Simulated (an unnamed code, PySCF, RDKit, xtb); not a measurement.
**ZnGaGeH3: a search for the lowest isomer**

Task: start from the formula ZnGaGeH3, draw up candidate structures, narrow them down in stages, and characterise the one that lies lowest at 298.15 K.

The funnel: GFN2-xTB relaxations, single points with a density functional, relaxations at r2SCAN-D4/def2-SVP, harmonic vibrations, and a last energy at a higher level. All values are calculated.

7 further runs of the same task are left out: 7 set aside as unsound or not needed.

**1. Candidates**

A program enumerates the bonding patterns with one Lewis structure each (two rings at most, one unusual centre or charged pair), with their diastereomers. O–O, O–halogen and N–halogen bonds and N–N–N chains are not drawn. That gives 16 candidates.

c027 [ZnH][GaH][GeH] (triplet); c118 [ZnH][Ga+][GeH2-]; c226 [Zn]1[GaH2-][GeH+]1; c239 [GaH2][Zn][GeH] (triplet); c241 [ZnH][GaH][GeH]; c570 [ZnH][GeH2][Ga] (triplet); c618 [Ga][Zn][GeH3] (triplet); c674 [Zn]1[GaH][GeH2]1; c795 [ZnH-]1[Ga+][GeH2]1; c829 [Ga][Zn][GeH3]; c832 [ZnH][Ge][GaH2] (triplet); c852 [ZnH][GeH-][GaH+]; c860 [GaH2][Zn][GeH]; c945 [ZnH-]1[GaH][GeH+]1; c977 [ZnH][GeH2][Ga]; c989 [ZnH][Ge][GaH2].

Candidates are built by distance geometry, with a force field where one applies, in up to four conformers (letters a to d). 6 starts with atoms placed at random are added, to find patterns that the rules miss.

**2. First filter: tight binding**

All 30 starts are relaxed the same way. One of them, c226a (enumerated, embedded by distance geometry), in full:

start.xyz

```xyz
6
c226a
Ga    -1.336454    -1.164485    -0.682486
Ge    -1.729182     1.280557    -1.481918
Zn    -2.733264     0.376555     0.529848
H      0.148208    -1.379993    -0.035185
H     -1.614732    -2.232647    -1.872845
H     -0.882282     1.988469    -2.270311
```

The run is started by

```bash
$ xtb start.xyz --gfn 2 --opt
```

Output (excerpt; [...] marks lines left out):

```text
* xtb version 6.7.1
[...]
          :  # basis functions                  27          :
[...]
          :  # electrons                        12          :
[...]
          :  Hamiltonian                  GFN2-xTB          :
[...]
          :  net charge                          0          :
          :  unpaired electrons                  0          :
[...]
   *** convergence criteria satisfied after 17 iterations ***
[...]
   *** GEOMETRY OPTIMIZATION CONVERGED AFTER 26 ITERATIONS ***
[...]
   *** convergence criteria satisfied after 3 iterations ***
[...]
         ::                     SUMMARY                     ::
         :::::::::::::::::::::::::::::::::::::::::::::::::::::
         :: total energy              -5.192304313981 Eh    ::
         :: gradient norm              0.000238822059 Eh/a0 ::
         :: HOMO-LUMO gap              2.335698614979 eV    ::
         ::.................................................::
         :: SCC energy                -5.203055155924 Eh    ::
         :: -> isotropic ES            0.026944695900 Eh    ::
         :: -> anisotropic ES          0.002067907679 Eh    ::
         :: -> anisotropic XC         -0.000105147489 Eh    ::
         :: -> dispersion             -0.004485212557 Eh    ::
         :: repulsion energy           0.010750841942 Eh    ::
         :: add. restraining           0.000000000000 Eh    ::
         :: total charge              -0.000000000000 e     ::
         :::::::::::::::::::::::::::::::::::::::::::::::::::::
[...]
         6        2.0000           -0.3592820              -9.7766 (HOMO)
         7                         -0.2734467              -7.4409 (LUMO)
[...]
          | TOTAL ENERGY               -5.192304313981 Eh   |
          | GRADIENT NORM               0.000238822059 Eh/α |
          | HOMO-LUMO GAP               2.335698614979 eV   |
           -------------------------------------------------
[...]
```

**3. What the search left**

30 of the 30 relaxations converged; 11 ended on a minimum already found. 19 distinct structures remain:

```
label             start           SMILES after     spin  energy (kcal/mol)           note
 c340            random  [Ga].[H].[Zn][GeH2] ‡  singlet               -2.2     fell apart
 c561            random  [Ga].[H].[Zn][GeH2] ‡  singlet               -0.2     fell apart
c795a             drawn  [Ga].[H].[Zn][GeH2] ‡  singlet                0.0  loosely bound
 c681            random      [GeH3].[Zn][Ga] ‡  singlet                1.0  loosely bound
c829a             drawn       [Zn][Ga][GeH3] ‡  singlet                4.7  bonds changed
c977a             drawn        [ZnH][GeH2][Ga]  singlet                5.5               
c860a  drawn and random      [Zn][GeH][GaH2] ‡  singlet                8.1  bonds changed
c226a             drawn      [Zn][GeH][GaH2] ‡  singlet                8.1  bonds changed
c852b  drawn and random      [ZnH][GeH][GaH] ‡  singlet               12.9               
c945a             drawn      [ZnH][GeH][GaH] ‡  singlet               12.9  bonds changed
c118a             drawn      [ZnH][Ga][GeH2] ‡  singlet               22.9               
c832b             drawn      [ZnH2][GeH][Ga] ‡  triplet               36.6  bonds changed
c570a             drawn   [H].[ZnH][GeH][Ga] ‡  triplet               51.6      H-bridged
c570b             drawn   [H].[ZnH][GeH][Ga] ‡  triplet               51.6      H-bridged
c239b             drawn    [Zn]1[GaH2][GeH]1 ‡  triplet               56.6  bonds changed
c027b             drawn        [ZnH][GaH][GeH]  triplet               58.4               
c832a             drawn        [ZnH][Ge][GaH2]  triplet               60.2               
c618b             drawn         [Ga][Zn][GeH3]  triplet               87.0               
c618a             drawn         [Ga][Zn][GeH3]  triplet               87.0
```

‡ marks the bonded skeleton alone, with all bonds drawn single: no Lewis structure was assigned that passes a check against the bond lengths.

GFN2-xTB has no spin polarisation, so it can't rank spin states and is rough for open shells.

**4. Single points on the low minima**

A choice of the minima (the low ones first, few conformers of a pattern, up to a cap) and the lowest that fell apart get a single point at r2SCAN-D4/def2-SVP on the tight-binding geometry, and one at HF/STO-3G for comparison. The lowest singlets are also tried as triplets at the same geometry (label ending in t). The first, c795a:

input.yaml

```yaml
crystal:
  periodic: [false, false, false]
  atoms:
    - {symbol: Ga, position_ang: [-1.305742, 1.492433, 0.293861]}
    - {symbol: Ge, position_ang: [-1.448315, -0.178719, -2.190481]}
    - {symbol: Zn, position_ang: [-0.873186, -1.370141, -0.206327]}
    - {symbol: H, position_ang: [0.425317, 0.560837, 0.831708]}
    - {symbol: H, position_ang: [-1.901986, -1.549166, -2.900952]}
    - {symbol: H, position_ang: [-2.966415, -0.086231, -1.583653]}
basis:
  gaussian:
    orbitals: def2-SVP
hamiltonian:
  xc: r2scan
  dispersion: d4
scf:
  lower_state_search: "off"
output: {orbitals: {seedname: orbitals}}
```

The run is started by

```bash
$ dft run input.yaml --threads 2 --pin off --max-ram 4350MiB --events-out events.jsonl --progress --plain --runs-dir runs
```

Output (excerpt; [...] marks lines left out):

```text
Warning: RAYON_NUM_THREADS=2 ignored (pool sized by the plan → 2); use --threads N
Functional definition: r2SCAN
  name "r2SCAN"
[...]
1238 factors; their error is unknown
[...]
mean field -157341.09303784 eV, -5782.1785195171 hartree, gradient 8.6e-6 eV, S^2 0.000000; 0 other end points of the search recorded, 0 dependent functions left out
reference -157341.09305069 eV, -5782.1785199895 hartree; 48, 48 occupied and 62, 62 virtual orbitals, 1238 factors
Total energy: -157341.13336722 eV, -5782.1800015946 hartree
Checks for a lower state left out: stability, starts, cluster_reference, orbital_swaps, neighbouring_geometries, increment
```

It took 2.7 s on 2 threads of Arm Neoverse V2, shared host.

Relative energies in kcal/mol, each column from its lowest structure that stays in one piece:

```
 label                 SMILES     spin  GFN2-xTB  HF/STO-3G  r2SCAN-D4/def2-SVP
 c977a        [ZnH][GeH2][Ga]  singlet       5.5       96.1                 0.0
 c945a      [ZnH][GeH][GaH] ‡  singlet      12.9       55.9                 2.7
 c852b      [ZnH][GeH][GaH] ‡  singlet      12.9       54.8                 2.9
 c860a      [Zn][GeH][GaH2] ‡  singlet       8.1        0.0                 7.8
 c226a      [Zn][GeH][GaH2] ‡  singlet       8.1        2.3                 8.5
  c681      [GeH3].[Zn][Ga] ‡  singlet       1.0      108.5                11.0
 c829a       [Zn][Ga][GeH3] ‡  singlet       4.7      101.5                17.5
 c118a      [ZnH][Ga][GeH2] ‡  singlet      22.9       50.4                22.5
 c832b      [ZnH2][GeH][Ga] ‡  triplet      36.6          –                29.9
  c340  [Ga].[H].[Zn][GeH2] ‡  singlet      -2.2       99.4                30.3
 c795a  [Ga].[H].[Zn][GeH2] ‡  singlet       0.0       97.2                33.7
c945at      [ZnH][GeH][GaH] ‡  triplet         –          –                52.7
c977at        [ZnH][GeH2][Ga]  triplet         –          –                55.7
```

‡ marks the bonded skeleton alone, with all bonds drawn single: no Lewis structure was assigned that passes a check against the bond lengths.

**5. A second chance for lost patterns**

Some ordinary bonding patterns rearranged or fell apart under GFN2-xTB. Their starts are relaxed at r2SCAN-D4/def2-SVP instead (label ending in r). The first, c674ar:

input.yaml

```yaml
crystal:
  periodic: [false, false, false]
  atoms:
    - {symbol: Ga, position_ang: [-0.826584, 0.758712, 0.086896]}
    - {symbol: Ge, position_ang: [-1.772211, -0.651847, -1.811238]}
    - {symbol: Zn, position_ang: [-2.852277, 0.011999, -0.052710]}
    - {symbol: H, position_ang: [0.438926, 0.780737, 1.101698]}
    - {symbol: H, position_ang: [-1.518593, -2.162259, -1.888881]}
    - {symbol: H, position_ang: [-1.590711, 0.179797, -3.144523]}
basis:
  gaussian:
    orbitals: def2-SVP
scf:
  lower_state_search: off
relax:
  f_tol: 0.01
hamiltonian:
  xc: r2scan
  dispersion: d4
output: {orbitals: {seedname: orbitals}}
```

The run is started by

```bash
$ dft run input.yaml --threads 2 --pin off --max-ram 4350MiB --events-out events.jsonl --progress --plain --runs-dir runs
```

Output (excerpt; [...] marks lines left out):

```text
Warning: RAYON_NUM_THREADS=2 ignored (pool sized by the plan → 2); use --threads N
[...]
Functional definition: r2SCAN
  name "r2SCAN"
[...]
1238 factors; their error is unknown
[...]
mean field -157340.95269124 eV, -5782.1733618749 hartree, gradient 4.0e-6 eV, S^2 0.000000; 0 other end points of the search recorded, 0 dependent functions left out
[...]
reference -157340.95270382 eV, -5782.1733623373 hartree; 48, 48 occupied and 62, 62 virtual orbitals, 1238 factors
[...]
Atom 2 at    -2.994502     0.959060    -0.266193 Å, force     0.000903    -0.000044     0.000598 eV/Å
Atom 3 at     0.202222     0.690746     1.222570 Å, force    -0.001963    -0.000796    -0.002278 eV/Å
Atom 4 at    -0.750132    -1.977095    -2.493388 Å, force     0.000378    -0.001062     0.001286 eV/Å
Atom 5 at    -2.352323    -0.119873    -2.515319 Å, force    -0.000014     0.000205     0.002083 eV/Å
Dipole moment:    -0.230076     0.272740     0.115507 e Å
Checks for a lower state left out: stability, starts, cluster_reference, orbital_swaps, neighbouring_geometries, increment
```

Wall time 59 s (2 threads of Arm Neoverse V2, shared host).

Energies at r2SCAN-D4/def2-SVP after that relaxation, from the lowest structure of the screen (which was not relaxed at this level):

```
 label             SMILES     spin  energy (kcal/mol)
c674ar  [Zn]1[GaH][GeH2]1  singlet                6.6
```

**6. Refinement at r2SCAN-D4/def2-SVP**

6 candidates are relaxed at r2SCAN-D4/def2-SVP (chosen among the lowest in one piece). The first, c977a:

input.yaml

```yaml
crystal:
  periodic: [false, false, false]
  atoms:
    - symbol: Ga
      position_ang: [-2.652298, 2.036718, -2.418059]
    - symbol: Ge
      position_ang: [-0.997054, 0.164206, -1.812471]
    - symbol: Zn
      position_ang: [-0.488025, -1.512005, -0.137981]
    - symbol: H
      position_ang: [-0.054696, -2.851530, 0.643898]
    - symbol: H
      position_ang: [-1.286253, 1.291583, -0.595450]
    - symbol: H
      position_ang: [-2.630415, -0.224279, -1.583317]
basis:
  gaussian:
    orbitals: def2-SVP
hamiltonian:
  xc: r2scan
  dispersion: d4
scf:
  lower_state_search: "off"
relax:
  f_tol: 0.003
```

The run is started by

```bash
$ dft run input.yaml --threads 2 --pin off --max-ram 4350MiB --events-out events.jsonl --progress --plain --runs-dir runs
```

Output (excerpt; [...] marks lines left out):

```text
Warning: RAYON_NUM_THREADS=2 ignored (pool sized by the plan → 2); use --threads N
[...]
Functional definition: r2SCAN
  name "r2SCAN"
[...]
1238 factors; their error is unknown
[...]
mean field -157342.56361249 eV, -5782.2325621388 hartree, gradient 8.8e-7 eV, S^2 0.000000; 0 other end points of the search recorded, 0 dependent functions left out
[...]
reference -157342.56362666 eV, -5782.2325626595 hartree; 48, 48 occupied and 62, 62 virtual orbitals, 1238 factors
[...]
Atom 2 at    -0.456738    -1.589246    -0.258114 Å, force    -0.000131    -0.000093     0.000050 eV/Å
Atom 3 at    -0.113936    -2.702582     0.769240 Å, force     0.000083     0.000030     0.000115 eV/Å
Atom 4 at    -1.292834     1.241975    -0.676480 Å, force     0.000785     0.000552     0.000990 eV/Å
Atom 5 at    -2.602990    -0.135504    -1.730236 Å, force    -0.000512    -0.000734    -0.000465 eV/Å
Dipole moment:    -0.040596     0.029340     0.012278 e Å
Checks for a lower state left out: stability, starts, cluster_reference, orbital_swaps, neighbouring_geometries, increment
```

Wall time 33 s (2 threads of Arm Neoverse V2, shared host).

Energy change by step (eV): 0.0000, -0.1518, -0.1603, -0.1631, -0.1653, -0.1657, -0.1659, -0.1660, -0.1661, -0.1660, -0.1661.

After the run. Bond lengths: Ga1–Ge2 2.489 Å, Ge2–Zn3 2.403 Å, Zn3–H4 1.553 Å, Ge2–H5 1.641 Å, Ge2–H6 1.641 Å. Angles: Ga1–Ge2–Zn3 139.1°, Ga1–Ge2–H5 58.0°, Ga1–Ge2–H6 58.0°, Zn3–Ge2–H5 93.1°, Zn3–Ge2–H6 93.1°, Ge2–Zn3–H4 180.0°, H5–Ge2–H6 83.0°.

**7. After refinement**

```
 label     spin  r2SCAN-D4/def2-SVP (kcal/mol)  r2SCAN-D4/def2-SVP, relaxed (kcal/mol)   time                                   note
 c852b  singlet                            2.9                                     0.0   40 s                  same minimum as c945a
 c945a  singlet                            2.7                                     0.0   37 s  rearranged to [H]1[GaH]2[ZnH][Ge]12 ‡
 c977a  singlet                            0.0                                     3.5   33 s                                       
 c860a  singlet                            7.8                                    11.4   41 s                                       
 c226a  singlet                            8.5                                    11.4   59 s                  same minimum as c860a
c674ar  singlet                            6.6                                    14.0  6.3 s
```

‡ marks the bonded skeleton alone, with all bonds drawn single: no Lewis structure was assigned that passes a check against the bond lengths.

c852b: Bond lengths: Ga1–Ge2 2.292 Å, Ge2–Zn3 2.453 Å, Zn3–H4 1.556 Å, Ge2–H5 1.694 Å, Ga1–H6 1.572 Å. Angles: Ga1–Ge2–Zn3 73.7°, Ga1–Ge2–H5 56.8°, Zn3–Ge2–H5 82.0°, Ge2–Ga1–H6 164.1°, Ge2–Zn3–H4 167.3°.

c945a: Bond lengths: Ga1–Ge2 2.292 Å, Ge2–Zn3 2.453 Å, Zn3–H4 1.556 Å, Ga1–H5 1.572 Å, Ge2–H6 1.694 Å. Angles: Ga1–Ge2–Zn3 73.7°, Ga1–Ge2–H6 56.8°, Zn3–Ge2–H6 81.9°, Ge2–Ga1–H5 164.1°, Ge2–Zn3–H4 167.3°.

c977a: Bond lengths: Ga1–Ge2 2.489 Å, Ge2–Zn3 2.403 Å, Zn3–H4 1.553 Å, Ge2–H5 1.641 Å, Ge2–H6 1.641 Å. Angles: Ga1–Ge2–Zn3 139.1°, Ga1–Ge2–H5 58.0°, Ga1–Ge2–H6 58.0°, Zn3–Ge2–H5 93.1°, Zn3–Ge2–H6 93.1°, Ge2–Zn3–H4 180.0°, H5–Ge2–H6 83.0°.

c860a: Bond lengths: Ga1–Ge2 2.496 Å, Ge2–Zn3 2.345 Å, Ga1–H4 1.585 Å, Ga1–H5 1.576 Å, Ge2–H6 1.589 Å. Angles: Ga1–Ge2–Zn3 74.1°, Ga1–Ge2–H6 93.1°, Zn3–Ge2–H6 88.0°, Ge2–Ga1–H4 122.3°, Ge2–Ga1–H5 121.7°, H4–Ga1–H5 115.1°.

**8. Are they minima? Harmonic frequencies**

The lowest few in one piece go on as finalists (c674ar drops out). Harmonic vibrations at r2SCAN-D4/def2-SVP test each finalist and give the zero-point energy and the thermal terms. The first, c945a:

input.yaml

```yaml
crystal:
  periodic: [false, false, false]
  atoms:
    - {symbol: Ga, position_ang: [-2.149158, 0.091749, 0.118530]}
    - {symbol: Ge, position_ang: [-0.561254, 1.408647, -0.881412]}
    - {symbol: Zn, position_ang: [-0.146953, -0.879912, -1.660511]}
    - {symbol: H, position_ang: [0.391186, -2.189600, -2.306066]}
    - {symbol: H, position_ang: [-3.480913, -0.662288, 0.476478]}
    - {symbol: H, position_ang: [-2.083155, 1.111012, -1.563488]}
basis:
  gaussian:
    orbitals: def2-SVP
hamiltonian:
  xc: r2scan
  dispersion: d4
scf:
  lower_state_search: off
phonons: {}
```

The run is started by

```bash
$ dft run input.yaml --threads 2 --pin off --max-ram 4350MiB --events-out events.jsonl --progress --plain --runs-dir runs
```

Output (excerpt; [...] marks lines left out):

```text
Warning: RAYON_NUM_THREADS=2 ignored (pool sized by the plan → 2); use --threads N
Functional definition: r2SCAN
  name "r2SCAN"
[...]
1238 factors; their error is unknown
[...]
mean field -157342.88340280 eV, -5782.2443142162 hartree, gradient 5.6e-7 eV, S^2 0.000000; 0 other end points of the search recorded, 0 dependent functions left out
[...]
reference -157342.88341648 eV, -5782.2443147188 hartree; 48, 48 occupied and 62, 62 virtual orbitals, 1238 factors
[...]
Atom 4 at    -3.480913    -0.662288     0.476478 Å, force     0.000102    -0.000056     0.000028 eV/Å
Atom 5 at    -2.083155     1.111012    -1.563488 Å, force    -0.000247     0.000211     0.000286 eV/Å
Dipole moment:    -0.138021    -0.061159     0.161505 e Å
Vibrations: 87.55 208.61 302.15 307.34 373.11 432.83 439.87 508.76 661.33 1570.84 1803.07 1913.08 cm⁻¹, zero-point energy 0.533662 eV
Checks for a lower state left out: stability, starts, cluster_reference, orbital_swaps, neighbouring_geometries, increment
```

Wall time 1.8 min (2 threads of Arm Neoverse V2, shared host).

**9. Zero-point energy and free-energy terms**

At 298.15 K and 1 atm, ideal gas, rigid rotor and harmonic oscillator:

```
label                   SMILES     spin  point group  lowest mode (cm⁻¹)  zero-point (kcal/mol)  G − E (kcal/mol)
c945a  [H]1[GaH]2[ZnH][Ge]12 ‡  singlet           C1                  88                   12.3              -8.3
c977a          [ZnH][GeH2][Ga]  singlet           Cs                  31                   12.5              -8.4
c860a        [Zn][GeH][GaH2] ‡  singlet           C1                  64                   12.8              -8.3
```

Chiral structures get −RT ln 2 for their mirror image.

‡ marks the bonded skeleton alone, with all bonds drawn single: no Lewis structure was assigned that passes a check against the bond lengths.

**10. Energies at the top level**

Each finalist gets a single point at CCSD(T)/def2-TZVP.

c945a, CCSD(T)/def2-TZVP:

Edit input.yaml of step 8 so:

```diff
@@ -11,8 +11,5 @@
   gaussian:
-    orbitals: def2-SVP
-hamiltonian:
-  xc: r2scan
-  dispersion: d4
-scf:
-  lower_state_search: off
-phonons: {}
+    orbitals: def2-TZVP
+correlation:
+  method: ccsd_t
+  frozen_orbitals: {Ga: 9, Ge: 9, Zn: 5, H: 0}
```

The run is started by

```bash
$ dft run input.yaml --threads 2 --pin off --max-ram 4350MiB --events-out events.jsonl --progress --plain --runs-dir runs
```

Output (excerpt; [...] marks lines left out):

```text
Warning: RAYON_NUM_THREADS=2 ignored (pool sized by the plan → 2); use --threads N
Functional definition: HF
  name "HF"
[...]
1204 factors; integrals over basis functions are off by at most 1.3e-3 eV
[...]
mean field -157230.68131350 eV, -5778.1209634877 hartree, gradient 1.4e-6 eV, S^2 0.000000; 0 other end points of the search recorded, 0 dependent functions left out
23 core orbitals not correlated, not the lowest: weight in the atoms' cores, before any rotation towards them, 1.000 or more for the frozen orbitals, at most 0.000 for the correlated occupied ones
reference -157230.68131350 eV, -5778.1209634877 hartree; 25, 25 occupied and 114, 114 virtual orbitals, 1204 factors
second order -31.36888688 eV of doubles, -0.00000000 eV of singles
cycle   1  -27.68157194 eV  change     3.7e0 eV  update   1.8e-1
[...]
cycle  12  -29.37241762 eV  change   -8.8e-6 eV  update   1.6e-5
perturbative correction -0.99924859 eV, -0.0367217082 hartree
Total energy: -157261.05297971 eV, -5779.2371016340 hartree
```

Wall time 2 min (2 threads of Arm Neoverse V2, shared host); peak memory 1.4 GiB.

**11. c977a at CCSD(T)/def2-TZVP**

input.yaml

```yaml
crystal:
  periodic: [false, false, false]
  atoms:
    - {symbol: Ga, position_ang: [-2.653765, 1.956845, -2.160683]}
    - {symbol: Ge, position_ang: [-0.988477, 0.133205, -1.847107]}
    - {symbol: Zn, position_ang: [-0.456738, -1.589246, -0.258114]}
    - {symbol: H, position_ang: [-0.113936, -2.702582, 0.769240]}
    - {symbol: H, position_ang: [-1.292834, 1.241975, -0.676480]}
    - {symbol: H, position_ang: [-2.602990, -0.135504, -1.730236]}
basis:
  gaussian: {orbitals: def2-TZVP}
magnetization: {spin_polarized: false, initial_magnetization: 0}
correlation: {method: ccsd_t, frozen_orbitals: {Ga: 9, Ge: 9, Zn: 5, H: 0}}
```

The run is started by

```bash
$ dft run input.yaml --threads 2 --pin off --max-ram 4350MiB --events-out events.jsonl --progress --plain --runs-dir runs
```

Output (excerpt; [...] marks lines left out):

```text
Warning: RAYON_NUM_THREADS=2 ignored (pool sized by the plan → 2); use --threads N
Functional definition: HF
  name "HF"
[...]
1209 factors; integrals over basis functions are off by at most 1.1e-3 eV
[...]
mean field -157230.79393346 eV, -5778.1251021947 hartree, gradient 7.0e-6 eV, S^2 0.000000; 1 other end points of the search recorded, 0 dependent functions left out
23 core orbitals not correlated, not the lowest: weight in the atoms' cores, before any rotation towards them, 1.000 or more for the frozen orbitals, at most 0.000 for the correlated occupied ones
reference -157230.79393346 eV, -5778.1251021947 hartree; 25, 25 occupied and 114, 114 virtual orbitals, 1209 factors
second order -31.01899238 eV of doubles, -0.00000000 eV of singles
cycle   1  -27.54121909 eV  change     3.5e0 eV  update   1.8e-1
[...]
cycle  12  -29.20176851 eV  change    4.0e-6 eV  update   1.1e-5
perturbative correction -0.94544128 eV, -0.0347443263 hartree
Total energy: -157260.94114326 eV, -5779.2329917203 hartree
```

It took 2 min on 2 threads of Arm Neoverse V2, shared host; peak memory 1.4 GiB.

For c860a the log finds that unrestricted Hartree-Fock orbitals lie lower, a sign to watch the closed-shell reference there.

(Part 1 of 2 ends here.)
